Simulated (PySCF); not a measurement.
# SeHg2 (triplet): spin, charge, geometry and surroundings

One physical setting of the base script is moved in each run, with the edits that it forces.

The runs use PySCF 2.14.0; method and basis as typed in the scripts.

3 further runs of the same task are left out: 1 for a known fault of the program, 2 that didn't finish.

## Step 1: Where the work starts

SeHg2 (triplet): 3 atoms, charge 0, spin multiplicity 3.

Bond lengths: Se1–Hg2 2.847 Å, Se1–Hg3 2.847 Å. Angles: Hg2–Se1–Hg3 99.0°.

## Step 2: Base script

input.py

```python
from pyscf import gto, scf, mp

mol = gto.M(
    atom='Se 0 0 -1.5582; Hg 2.1654 0 0.2899; Hg -2.1654 0 0.2899',
    basis='sbkjc',
    ecp={'Se': 'sbkjc', 'Hg': 'sbkjc'},
    charge=0,
    spin=2,
    symmetry=True,
    verbose=4,
)
mf = scf.UHF(mol)
mf.kernel()
mp.MP2(mf).kernel()
mf.dip_moment()
print('orbital energies (hartree):', [e[max(0, n-3):n+3].round(4) for e, n in zip(mf.mo_energy, mol.nelec)])
```

Started as:

```
$ OMP_NUM_THREADS=1 python input.py
```

Log, cut to the lines that bear on the results:

```text
[lines on the frontier levels of each cycle are left out]
PySCF version 2.14.0

[INPUT] verbose = 4
[INPUT] num. atoms = 3
[INPUT] num. electrons = 46
[INPUT] charge = 0
[INPUT] spin (= nelec alpha-beta = 2S) = 2
[INPUT] symmetry True subgroup None
[INPUT] Mole.unit = angstrom
[INPUT] Symbol           X                Y                Z      unit          X                Y                Z       unit  Magmom
[INPUT]  1 Se     0.000000000000   0.000000000000  -1.558200000000 AA    0.000000000000   0.000000000000  -2.944571247297 Bohr   0.0
[INPUT]  2 Hg     2.165400000000   0.000000000000   0.289900000000 AA    4.092012950133   0.000000000000   0.547831603511 Bohr   0.0
[INPUT]  3 Hg    -2.165400000000   0.000000000000   0.289900000000 AA   -4.092012950133   0.000000000000   0.547831603511 Bohr   0.0

nuclear repulsion = 93.4876413542957
point group symmetry = C2v
symmetry origin: [ 0.        0.       -0.064239]
symmetry axis x: [-0. -1. -0.]
symmetry axis y: [1. 0. 0.]
symmetry axis z: [0. 0. 1.]
num. orbitals of irrep A1 = 25
num. orbitals of irrep A2 = 10
num. orbitals of irrep B1 = 12
num. orbitals of irrep B2 = 23
number of shells = 26
number of NR pGTOs = 134
number of NR cGTOs = 70
basis = sbkjc
ecp = {'Se': 'sbkjc', 'Hg': 'sbkjc'}

******** <class 'pyscf.scf.uhf_symm.SymAdaptedUHF'> ********
method = SymAdaptedUHF
initial guess = minao
damping factor = 0
level_shift factor = 0
DIIS = <class 'pyscf.scf.diis.CDIIS'>
diis_start_cycle = 1
diis_space = 8
diis_damp = 0
SCF conv_tol = 1e-09
SCF conv_tol_grad = None
SCF max_cycles = 50
direct_scf = True
direct_scf_tol = 1e-13
number electrons alpha = 24  beta = 22
Freeze 0 electrons in irreps []
    46 free electrons in irreps A1 A2 B1 B2
Set gradient conv threshold to 3.16228e-05
init E= -315.723589733076

cycle= 1 E= -294.31170309871  delta_E= 21.4  |g|= 6.06  |ddm|= 8.79

cycle= 2 E= -304.672304295727  delta_E= -10.4  |g|= 4.97  |ddm|= 10.5
cycle= 3 E= -314.025388495769  delta_E= -9.35  |g|= 1.09  |ddm|= 6.01
cycle= 4 E= -313.233922682334  delta_E= 0.791  |g|= 1.08  |ddm|= 2.78
cycle= 5 E= -314.753772621259  delta_E= -1.52  |g|= 0.157  |ddm|= 1.95
cycle= 6 E= -314.793976329524  delta_E= -0.0402  |g|= 0.0594  |ddm|= 0.425
cycle= 7 E= -314.805417527411  delta_E= -0.0114  |g|= 0.0373  |ddm|= 0.231
cycle= 8 E= -314.810990561662  delta_E= -0.00557  |g|= 0.025  |ddm|= 0.173
cycle= 9 E= -314.814271400607  delta_E= -0.00328  |g|= 0.00844  |ddm|= 0.195
cycle= 10 E= -314.814699008633  delta_E= -0.000428  |g|= 0.00455  |ddm|= 0.0608
cycle= 11 E= -314.814849238502  delta_E= -0.00015  |g|= 0.00156  |ddm|= 0.0477
cycle= 12 E= -314.814864367421  delta_E= -1.51e-05  |g|= 0.000528  |ddm|= 0.0148
cycle= 13 E= -314.814865614824  delta_E= -1.25e-06  |g|= 0.000119  |ddm|= 0.00466
cycle= 14 E= -314.814865670519  delta_E= -5.57e-08  |g|= 5.54e-05  |ddm|= 0.000547
cycle= 15 E= -314.814865686044  delta_E= -1.55e-08  |g|= 3.17e-05  |ddm|= 0.00028
cycle= 16 E= -314.814865693119  delta_E= -7.07e-09  |g|= 1.15e-05  |ddm|= 0.000264
cycle= 17 E= -314.814865693952  delta_E= -8.33e-10  |g|= 3.19e-06  |ddm|= 9.54e-05
Extra cycle  E= -314.814865693981  delta_E= -2.9e-11  |g|= 2.06e-06  |ddm|= 9.84e-06
converged SCF energy = -314.814865693981  <S^2> = 2.1256888  2S+1 = 3.082654

******** <class 'pyscf.mp.ump2.UMP2'> ********
nocc = (np.int64(24), np.int64(22)), nmo = (70, 70)
E(UMP2) = -315.134605504235  E_corr = -0.319739810254139
E(SCS-UMP2) = -315.112358573738  E_corr = -0.297492879757142
E_corr(same-spin) = -0.0994556452474903
E_corr(oppo-spin) = -0.220284165006649
Dipole moment(X, Y, Z, Debye):  0.00000, -0.00000,  1.62384
orbital energies (hartree): [array([-0.3556, -0.3168, -0.3031,  0.0363,  0.0498,  0.0596]), array([-0.3476, -0.3326, -0.3136, -0.0153, -0.0139,  0.0476])]
```

Run time: 3.7 s. Hardware: 1 thread of Arm Neoverse N1, shared host; peak memory 0.19 GiB.

In short: E(SCF) = -314.814866 Eh, E(MP2) − E(SCF) = -0.31974 Eh, ⟨S²⟩ = 2.126, μ = 1.62 D (of the SCF density).

The triplet is typed in the script; nothing here shows that it is the ground state.

## Step 3: Charge +2

Variant 1 changes charge: 0 → 2.

Changes to input.py since step 2:

```diff
@@ -6,3 +6,3 @@
     ecp={'Se': 'sbkjc', 'Hg': 'sbkjc'},
-    charge=0,
+    charge=2,
     spin=2,
```

Started as:

```
$ OMP_NUM_THREADS=1 python input.py
```

Log:

```text
[lines on the frontier levels of each cycle are left out]
[... 4 set-up lines left out, the same as in an earlier log ...]
[INPUT] num. electrons = 44
[INPUT] charge = 2
[... 38 set-up lines left out, the same as in an earlier log ...]
number electrons alpha = 23  beta = 21
[... 1 set-up line left out, the same as in an earlier log ...]
    44 free electrons in irreps A1 A2 B1 B2
[... 1 set-up line left out, the same as in an earlier log ...]
init E= -315.723589733076

cycle= 1 E= -288.923265490446  delta_E= 26.8  |g|= 6.43  |ddm|=  8.8
cycle= 2 E= -303.706374820446  delta_E= -14.8  |g|= 5.08  |ddm|= 10.6

cycle= 3 E= -313.587990015489  delta_E= -9.88  |g|= 1.09  |ddm|= 6.29
cycle= 4 E= -313.876623353179  delta_E= -0.289  |g|= 0.463  |ddm|=  1.8
cycle= 5 E= -314.092333690479  delta_E= -0.216  |g|= 0.0559  |ddm|= 0.889
cycle= 6 E= -314.095357507032  delta_E= -0.00302  |g|= 0.0279  |ddm|= 0.138
cycle= 7 E= -314.096197833552  delta_E= -0.00084  |g|= 0.00685  |ddm|= 0.0577
cycle= 8 E= -314.096416786239  delta_E= -0.000219  |g|= 0.00461  |ddm|= 0.0318
cycle= 9 E= -314.096550333378  delta_E= -0.000134  |g|= 0.0042  |ddm|= 0.0246
cycle= 10 E= -314.09671867011  delta_E= -0.000168  |g|= 0.00408  |ddm|= 0.0332
cycle= 11 E= -314.097315966969  delta_E= -0.000597  |g|= 0.00326  |ddm|= 0.131
cycle= 12 E= -314.097752627947  delta_E= -0.000437  |g|= 0.00178  |ddm|= 0.213
cycle= 13 E= -314.097432665946  delta_E= 0.00032  |g|= 0.00321  |ddm|= 0.183
cycle= 14 E= -314.097751046385  delta_E= -0.000318  |g|= 0.000796  |ddm|= 0.134
cycle= 15 E= -314.097761860171  delta_E= -1.08e-05  |g|= 0.000465  |ddm|= 0.0491
cycle= 16 E= -314.097765455823  delta_E= -3.6e-06  |g|= 0.000177  |ddm|= 0.0229
cycle= 17 E= -314.097765963046  delta_E= -5.07e-07  |g|= 6.09e-05  |ddm|= 0.00855
cycle= 18 E= -314.097766033277  delta_E= -7.02e-08  |g|= 1.83e-05  |ddm|= 0.00165
cycle= 19 E= -314.097766038778  delta_E= -5.5e-09  |g|= 2.01e-06  |ddm|= 0.000553
cycle= 20 E= -314.097766038824  delta_E= -4.59e-11  |g|= 6.49e-07  |ddm|= 4.3e-05
Extra cycle  E= -314.097766038825  delta_E= -4.55e-13  |g|= 4.25e-07  |ddm|= 2.11e-06
converged SCF energy = -314.097766038825  <S^2> = 2.2647261  2S+1 = 3.1715776

******** <class 'pyscf.mp.ump2.UMP2'> ********
nocc = (np.int64(23), np.int64(21)), nmo = (70, 70)
E(UMP2) = -314.381560529114  E_corr = -0.283794490288958
E(SCS-UMP2) = -314.36051420087  E_corr = -0.262748162045176
E_corr(same-spin) = -0.0897752611172
E_corr(oppo-spin) = -0.194019229171758

WARN: System has nonzero charge 2; the dipole moment is origin-dependent.
Location of origin: [0. 0. 0.]

Dipole moment(X, Y, Z, Debye): -0.00000,  0.00000,  1.27937
orbital energies (hartree): [array([-0.796 , -0.7549, -0.6504, -0.4361, -0.2853, -0.2669]), array([-1.0213, -0.7725, -0.7211, -0.3854, -0.3831, -0.3764])]
```

Wall time 3.9 s (1 thread of Arm Neoverse N1, shared host).

Result: E(SCF) = -314.097766 Eh (+19.5133 eV from the base), E(MP2) − E(SCF) = -0.28379 Eh, ⟨S²⟩ = 2.265.

The dipole of an ion depends on the origin.

## Step 4: Coordinates × 0.5

Variant 2 changes geometry: coordinates × 1 → coordinates × 0.5.

Changes to input.py since step 2:

```diff
@@ -3,3 +3,3 @@
 mol = gto.M(
-    atom='Se 0 0 -1.5582; Hg 2.1654 0 0.2899; Hg -2.1654 0 0.2899',
+    atom='Se 0 0 -0.7791; Hg 1.0827 0 0.1449; Hg -1.0827 0 0.1449',
     basis='sbkjc',
```

Started as:

```
$ OMP_NUM_THREADS=1 python input.py
```

Log, cut to the lines that bear on the results:

```text
[lines on the frontier levels of each cycle are left out]
[... 10 set-up lines left out, the same as in an earlier log ...]
[INPUT]  1 Se     0.000000000000   0.000000000000  -0.779100000000 AA    0.000000000000   0.000000000000  -1.472285623649 Bohr   0.0
[INPUT]  2 Hg     1.082700000000   0.000000000000   0.144900000000 AA    2.046006475067   0.000000000000   0.273821315449 Bohr   0.0
[INPUT]  3 Hg    -1.082700000000   0.000000000000   0.144900000000 AA   -2.046006475067   0.000000000000   0.273821315449 Bohr   0.0
[... 1 set-up line left out, the same as in an earlier log ...]
nuclear repulsion = 186.977317346667
[... 1 set-up line left out, the same as in an earlier log ...]
symmetry origin: [ 0.          0.         -0.03219743]
[... 31 set-up lines left out, the same as in an earlier log ...]
init E= -318.619149454176

cycle= 1 E= -298.71356082452  delta_E= 19.9  |g|= 5.55  |ddm|= 67.7

cycle= 2 E= -307.357242471716  delta_E= -8.64  |g|= 3.64  |ddm|= 66.6
cycle= 3 E= -311.378372925351  delta_E= -4.02  |g|= 0.497  |ddm|= 16.9
cycle= 4 E= -311.532925153575  delta_E= -0.155  |g|= 0.0962  |ddm|= 2.48
cycle= 5 E= -311.540552086299  delta_E= -0.00763  |g|= 0.0362  |ddm|= 0.361
cycle= 6 E= -311.542319007105  delta_E= -0.00177  |g|= 0.0142  |ddm|= 0.284
cycle= 7 E= -311.543022126252  delta_E= -0.000703  |g|= 0.0059  |ddm|= 0.218
cycle= 8 E= -311.543184014293  delta_E= -0.000162  |g|= 0.0026  |ddm|= 0.111
cycle= 9 E= -311.543224556182  delta_E= -4.05e-05  |g|= 0.000733  |ddm|= 0.045
cycle= 10 E= -311.543227664039  delta_E= -3.11e-06  |g|= 0.000198  |ddm|= 0.0135
cycle= 11 E= -311.543227829161  delta_E= -1.65e-07  |g|= 6.27e-05  |ddm|= 0.00613
cycle= 12 E= -311.543227843767  delta_E= -1.46e-08  |g|= 2.61e-05  |ddm|= 0.00102
cycle= 13 E= -311.54322784689  delta_E= -3.12e-09  |g|= 6.24e-06  |ddm|= 0.000281
cycle= 14 E= -311.543227847038  delta_E= -1.48e-10  |g|= 1.71e-06  |ddm|= 6.23e-05
Extra cycle  E= -311.543227847044  delta_E= -6.37e-12  |g|= 9.12e-07  |ddm|= 1.04e-05
converged SCF energy = -311.543227847044  <S^2> = 2.0158008  2S+1 = 3.0105154

******** <class 'pyscf.mp.ump2.UMP2'> ********
nocc = (np.int64(24), np.int64(22)), nmo = (70, 70)
E(UMP2) = -311.896954174746  E_corr = -0.353726327701904
E(SCS-UMP2) = -311.859777881043  E_corr = -0.316550033999115
E_corr(same-spin) = -0.12452487604981
E_corr(oppo-spin) = -0.229201451652093
Dipole moment(X, Y, Z, Debye):  0.00000,  0.00000, -1.59257
orbital energies (hartree): [array([-0.4251, -0.2465, -0.2248,  0.0446,  0.0553,  0.0649]), array([-0.444 , -0.4353, -0.4151,  0.0288,  0.0662,  0.0685])]
```

Run time: 3.7 s. Hardware: 1 thread of Arm Neoverse N1, shared host.

The geometry (coordinates × 0.5) was meant as a poor choice, so the numbers below may not describe SeHg2 (triplet) as the base run means it. Outcome: E(SCF) = -311.543228 Eh (+89.0258 eV from the base), 14 cycles, E(MP2) − E(SCF) = -0.35373 Eh, ⟨S²⟩ = 2.016, μ = 1.59 D (reversed against the base) (of the SCF density).

## Step 5: All runs together

| run | E(SCF) (hartree) | from base (eV) | cycles | gap, α spin (eV) | SCF dipole (D) | after the SCF |
| --- | --- | --- | --- | --- | --- | --- |
| base | -314.814866 | 0 | 17 | 9.24 | 1.62 | MP2 correlation -8.701 eV |
| charge +2 | -314.097766 | +19.5133 | 20 | 5.83 | n/a | MP2 correlation -7.722 eV |
| coordinates × 0.5 (poor choice) | -311.543228 | +89.0258 | 14 | 7.33 | 1.59 | MP2 correlation -9.625 eV |

In words: With coordinates × 0.5 the frontier gap moves by over 1.5 eV, which can mean another electronic state rather than the bond length alone. Rows marked «poor choice» come from settings spoiled on purpose.
